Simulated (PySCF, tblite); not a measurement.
**C6H7BrClF: geometry, infrared bands and NMR shifts**

What infrared bands and NMR shifts should C6H7BrClF (`F[C@@H]1C[C@@H](CCl)/C1=C/Br`) show?

The runs use tblite 0.8.0 and PySCF 2.14.0, with density-fitted response routines of our own; the level of theory stands in each step. All values are computed, except where a source is named. Atoms are numbered from 0 throughout.

## Step 1: Starting geometry

16 atoms, charge 0, multiplicity 1; geometry from: force field or distance geometry start.

Bonds of the start (Å): F0–C1 1.38, C1–C2 1.49, C2–C3 1.53, C3–C4 1.50, C4–Cl5 1.78, C3–C6 1.50, C6–C7 1.35, C7–Br8 1.93, C6–C1 1.51, C1–H9 1.11, C2–H10 1.11, C2–H11 1.10, C3–H12 1.08, C4–H13 1.09, C4–H14 1.10, C7–H15 1.08.

## Step 2: Geometry optimisation with GFN2-xTB

The job: settings as JSON, then the geometry in Å.

```
{"job": {"kind": "relax", "xc": "GFN2-xTB", "basis": "xTB"}, "charge": 0, "multiplicity": 1}
F      0.828400    -2.402900    -0.616700
C      0.246600    -1.492400     0.241000
C     -1.119400    -1.012000    -0.109300
C     -0.531000     0.394000    -0.275100
C     -1.103300     1.398200     0.679900
Cl    -0.302000     2.959500     0.355800
C      0.830800    -0.108400     0.098800
C      2.050300     0.445700     0.245900
Br     3.574300    -0.622300     0.752800
H      0.327400    -1.874400     1.275600
H     -1.454200    -1.492500    -1.057500
H     -1.890000    -1.061500     0.679200
H     -0.610400     0.680700    -1.313600
H     -2.167800     1.586300     0.536100
H     -0.808900     1.101200     1.697200
H      2.121600     1.509700     0.066000
```

Run with:

```
> OMP_NUM_THREADS=1 python probes_run.py task.json out
```

The driver reads the jobs from task.json and runs them one after another.

Output:

```text
step      E/eV     max force
  0    -809.12128    2.318
  1    -809.24479    1.801
  2    -809.31149    0.808
  3    -809.38514    0.706
  4    -809.41681    0.395
  5    -809.42516    0.224
  6    -809.43205    0.167
  7    -809.43661    0.203
  8    -809.43969    0.151
  9    -809.44161    0.131
 10    -809.44319    0.090
 11    -809.44462    0.088
 12    -809.44580    0.081
 13    -809.44662    0.075
 14    -809.44720    0.064
 15    -809.44764    0.047
 16    -809.44799    0.038
 17    -809.44825    0.044
 18    -809.44845    0.048
 19    -809.44861    0.036
 20    -809.44877    0.034
 21    -809.44895    0.039
 22    -809.44918    0.059
 23    -809.44942    0.054
 24    -809.44961    0.037
 25    -809.44977    0.034
 26    -809.44994    0.041
 27    -809.45019    0.061
 28    -809.45050    0.059
 29    -809.45078    0.035
 30    -809.45096    0.028
 31    -809.45110    0.028
 32    -809.45123    0.036
 33    -809.45135    0.030
 34    -809.45144    0.023
 35    -809.45152    0.024
 36    -809.45164    0.038
 37    -809.45179    0.050
 38    -809.45195    0.040
 39    -809.45207    0.027
 40    -809.45216    0.026
 41    -809.45227    0.036
 42    -809.45238    0.039
 43    -809.45246    0.023
 44    -809.45250    0.011
 45    -809.45251    0.010
```

Step by step: (not every step is listed)

```tsv
step	energy from step 0 (eV)	largest force (eV/Å)
0	0.0000	2.3183
1	-0.1235	1.8006
2	-0.1902	0.8079
3	-0.2639	0.7060
4	-0.2955	0.3948
5	-0.3039	0.2242
6	-0.3108	0.1670
7	-0.3153	0.2028
8	-0.3184	0.1506
11	-0.3233	0.0878
14	-0.3259	0.0643
17	-0.3270	0.0438
20	-0.3275	0.0339
23	-0.3281	0.0535
26	-0.3287	0.0412
29	-0.3295	0.0349
32	-0.3300	0.0360
35	-0.3302	0.0240
38	-0.3307	0.0401
40	-0.3309	0.0256
41	-0.3310	0.0362
42	-0.3311	0.0392
43	-0.3312	0.0234
44	-0.3312	0.0114
45	-0.3312	0.0101
```

Distances of close pairs at the start and the end, largest changes first:

```tsv
bond	before (Å)	after (Å)	change (Å)
C1–C2	1.490	1.539	+0.049
C7–Br8	1.929	1.889	-0.039
C6–C7	1.348	1.318	-0.030
C2–H10	1.114	1.086	-0.028
C3–C4	1.499	1.518	+0.019
C2–H11	1.104	1.087	-0.017
C2–C3	1.533	1.547	+0.014
C3–C6	1.499	1.512	+0.013
```

The final coordinates are the input of the step that follows.

## Step 3: Vibrational analysis with GFN2-xTB

The job: settings as JSON, then the geometry in Å.

```
{"job": {"kind": "ir", "xc": "GFN2-xTB", "basis": "xTB"}, "charge": 0, "multiplicity": 1}
F      0.801237    -2.461370    -0.596697
C      0.295114    -1.533106     0.278079
C     -1.108261    -1.026169    -0.099184
C     -0.541612     0.401579    -0.285000
C     -1.113004     1.443267     0.660145
Cl    -0.244241     2.989957     0.484244
C      0.823563    -0.134139     0.084402
C      2.012226     0.423040     0.201718
Br     3.544942    -0.547565     0.729654
H      0.417229    -1.956495     1.280643
H     -1.485966    -1.479288    -1.011589
H     -1.846415    -1.122327     0.692420
H     -0.594456     0.770312    -1.311592
H     -2.161369     1.637540     0.431957
H     -1.007197     1.135139     1.700684
H      2.200612     1.468568     0.016190
```

Output:

```text
mode    cm-1     km/mol
  1      30.3      5.30
  2      54.9      0.62
  3      98.8      0.79
  4     119.6      1.59
  5     157.2      3.02
  6     221.9      3.78
  7     263.5      2.98
  8     327.9      1.15
  9     355.7      4.64
 10     436.7      4.97
 11     603.1      0.64
 12     666.9     10.23
 13     711.6     10.06
 14     736.8      2.19
 15     789.4      5.48
 16     844.6      6.16
 17     861.1      5.49
 18     916.2     12.62
 19     977.2      3.29
 20    1032.6      4.56
 21    1063.0     19.23
 22    1091.4     15.38
 23    1116.9     38.58
 24    1126.9      5.03
 25    1152.6      3.43
 26    1182.5     11.42
 27    1208.2      2.09
 28    1217.0      5.46
 29    1232.7      3.93
 30    1249.0     10.47
 31    1283.1     33.97
 32    1295.8      3.85
 33    1432.9      3.23
 34    1446.6      5.12
 35    1723.9     40.50
 36    2925.1     19.45
 37    2959.6      7.98
 38    2977.7      4.35
 39    2981.6      6.89
 40    3033.6     19.27
 41    3043.5      7.62
 42    3084.4      9.29
```

Which atoms move in the most intense modes:

```tsv
cm⁻¹	km/mol	atoms
916	12.6	H13 17 %, H14 17 %, C4 16 %
1063	19.2	H13 19 %, C6 16 %, H14 12 %, C1 11 %
1091	15.4	C1 24 %, H10 13 %, C3 11 %, H15 10 %
1117	38.6	C1 29 %, H11 15 %, H14 10 %
1283	34.0	H9 50 %, C1 22 %
1724	40.5	C6 62 %, C7 35 %
2925	19.4	H9 93 %
3034	19.3	H11 93 %
```

## Step 4: NMR shieldings: PBE0/pcSseg-1

Same as in step 3 but for these lines:

```diff
@@ -1,2 +1,2 @@
-{"job": {"kind": "ir", "xc": "GFN2-xTB", "basis": "xTB"}, "charge": 0, "multiplicity": 1}
+{"job": {"kind": "nmr", "xc": "PBE0", "basis": "pcSseg-1"}, "charge": 0, "multiplicity": 1}
 F      0.801237    -2.461370    -0.596697
```

Method: GIAO PBE0/pcSseg-1 NMR shielding, non-relativistic, gas phase.

Output:

```text
coarse grid: 67336 points
cycle   1  E = -3365.7884187561  dE =  6.232e-02  |g| = 8.463e-01  |ddm| = 3.916e+00
cycle   2  E = -3365.7675883631  dE =  2.083e-02  |g| = 7.598e-01  |ddm| = 1.094e+00
cycle   3  E = -3365.8403909631  dE = -7.280e-02  |g| = 2.143e-01  |ddm| = 7.629e-01
cycle   4  E = -3365.8471806619  dE = -6.790e-03  |g| = 4.258e-02  |ddm| = 1.694e-01
cycle   5  E = -3365.8473942232  dE = -2.136e-04  |g| = 1.297e-02  |ddm| = 4.334e-02
cycle   6  E = -3365.8474340725  dE = -3.985e-05  |g| = 4.182e-03  |ddm| = 1.581e-02
cycle   7  E = -3365.8474378423  dE = -3.770e-06  |g| = 1.355e-03  |ddm| = 4.662e-03
final grid: 141280 points
cycle   8  E = -3365.8474165861  dE =  7.825e-07  |g| = 2.341e-03  |ddm| = 4.577e-03
cycle   9  E = -3365.8474137200  dE =  2.866e-06  |g| = 4.188e-03  |ddm| = 6.101e-03
cycle  10  E = -3365.8474178782  dE = -4.158e-06  |g| = 3.111e-04  |ddm| = 3.842e-03
cycle  11  E = -3365.8474179017  dE = -2.353e-08  |g| = 3.025e-05  |ddm| = 2.971e-04
cycle  12  E = -3365.8474179019  dE = -1.946e-10  |g| = 1.006e-05  |ddm| = 4.240e-05
converged SCF energy = -3365.8474179019

GIAO shielding tensors (ppm)
atom      isotropic    diamagn.    paramagn.     s11        s22        s33       span
  0 F      373.099     469.354     -96.255    345.977    382.185    391.136     45.159
  1 C       99.047     240.050    -141.003     64.871     88.495    143.775     78.904
  2 C      154.347     251.282     -96.935    137.165    147.833    178.043     40.877
  3 C      143.305     246.342    -103.037    131.727    148.530    149.658     17.931
  4 C      131.982     245.353    -113.371    101.405    132.863    161.679     60.274
  5 Cl     852.439    1146.246    -293.808    678.355    798.692   1080.269    401.914
  6 C       33.096     260.364    -227.268    -65.595     35.166    129.716    195.312
  7 C       53.364     246.512    -193.148    -40.105     67.067    133.128    173.233
  8 Br    2114.461    3121.544   -1007.083   1505.488   2076.355   2761.539   1256.050
  9 H       26.013      28.774      -2.762     23.932     26.444     27.663      3.731
 10 H       29.180      29.282      -0.102     26.119     27.021     34.398      8.279
 11 H       29.844      30.010      -0.165     26.276     28.783     34.474      8.199
 12 H       28.293      30.478      -2.185     24.838     28.286     31.755      6.917
 13 H       28.035      28.481      -0.446     21.543     28.506     34.056     12.513
 14 H       28.476      29.061      -0.584     23.601     28.389     33.439      9.838
 15 H       24.560      28.922      -4.362     18.187     24.229     31.264     13.077
```

Wall time 44 s (1 thread of Arm Neoverse V1, shared host); peak memory 0.93 GiB.

Shifts follow as δ = σ(reference) − σ, with reference shieldings (ppm) from runs at the same level and on the same kind of geometry: 1H TMS 31.72, 13C TMS 186.9, 19F CFCl3 170.9, 35Cl HCl 950, 79Br HBr 2622. The references are single molecules in the gas phase, so shifts against H2O, NH3, PH3, H3PO4 or CFCl3 are not on the usual liquid scales and can be off by tens of ppm.

```tsv
atoms	environment	σ (ppm)	δ (ppm)	δ scaled to CDCl3
C6	fully substituted alkene carbon	33.1	153.8	148.2
C7	alkene CH	53.4	133.6	113.6
C1	allylic sp3 CH bonded to F	99.0	87.9	83.9
C4	sp3 CH2 bonded to Cl	132.0	54.9	51.7
C3	allylic sp3 CH	143.3	43.6	40.7
C2	sp3 CH2 in a ring	154.3	32.6	29.9
H15	hydrogen on an alkene CH	24.56	7.16	6.85
H9	hydrogen on an allylic sp3 CH bonded to F	26.01	5.70	5.48
H13	hydrogen on an sp3 CH2 bonded to Cl	28.04	3.68	3.58
H12	hydrogen on an allylic sp3 CH	28.29	3.42	3.33
H14	hydrogen on an sp3 CH2 bonded to Cl	28.48	3.24	3.16
H10	hydrogen on an sp3 CH2 in a ring	29.18	2.54	2.50
H11	hydrogen on an sp3 CH2 in a ring	29.84	1.87	1.87
F0	fluorine on an sp3 carbon	373.1	-202.2	–
Cl5	chlorine bonded to C	852	97	–
Br8	bromine bonded to C	2114	508	–
```

The scaled column applies a straight-line fit of computed shieldings to shifts measured in CDCl3, with any fitted terms for Cl, Br or S neighbours, and one for carbons that bear F (root-mean-square error 0.16 ppm for H, 1.9 ppm for C).

The run also stored atomic charges by several schemes (e):

```tsv
atoms	Mulliken	IAO	Hirshfeld	ESP fit
F0	-0.32	-0.31	-0.12	-0.27
C1	0.26	0.17	0.06	0.31
C2	-0.13	-0.29	-0.07	-0.33
C3	-0.28	-0.12	-0.03	0.20
C4	-0.11	-0.24	-0.03	-0.47
Cl5	-0.15	-0.11	-0.05	-0.12
C6	-0.14	-0.04	-0.03	0.10
C7	-0.04	-0.21	-0.05	-0.46
Br8	-0.09	0.02	-0.01	0.00
```

Mayer bond orders: F0–C1 0.91, C1–C2 1.04, C2–C3 1.01, C3–C4 0.98, C4–Cl5 0.98, C3–C6 0.96, C6–C7 1.77, C7–Br8 1.10, C6–C1 0.99.

Ring of atoms C1, C2, C3, C6: NICS(0) 1.8, NICS(1) -1.1, NICS(1)zz 3.5 ppm (means of both faces; NICS(1) differs between them: -2.3 and 0.0).

## Step 5: Results

```
                                 quantity                                         value
strongest single infrared mode (GFN2-xTB)                          1724 cm⁻¹, 40 km/mol
             zero-point energy (GFN2-xTB)                                 71.5 kcal/mol
   13C shifts against TMS (PBE0/pcSseg-1)      153.8, 133.6, 87.9, 54.9, 43.6, 32.6 ppm
    1H shifts against TMS (PBE0/pcSseg-1)  7.16, 5.70, 3.68, 3.42, 3.24, 2.54, 1.87 ppm
 19F shifts against CFCl3 (PBE0/pcSseg-1)                                    -202.2 ppm
  35Cl shifts against HCl (PBE0/pcSseg-1)                                        97 ppm
  79Br shifts against HBr (PBE0/pcSseg-1)                                       508 ppm
```

**Reading.** Relaxing lowered the energy by 0.331 eV in 45 steps; the close pair that moved most is C1–C2, from 1.490 to 1.539 Å. All 42 modes are real, so the xTB geometry is a minimum. The strongest single mode, at 1724 cm⁻¹, moves mainly C6 and C7. Unscaled tight-binding wavenumbers are off by several per cent, some by more. Its intensities can rank the bands wrongly. C7 stands next to heavy halogen, whose spin-orbit shielding this run leaves out, so the computed shift lies too far downfield, most of all for carbon beside Br or I. The most deshielded hydrogen is H15 (hydrogen on an alkene CH), at 7.16 ppm: olefinic region. At PBE0/pcSseg-1: The largest span, 1256 ppm, is at Br8, where the paramagnetic term is -1007 ppm. Spin-orbit coupling is left out, which matters for shieldings and couplings at and beside the heavy atoms.
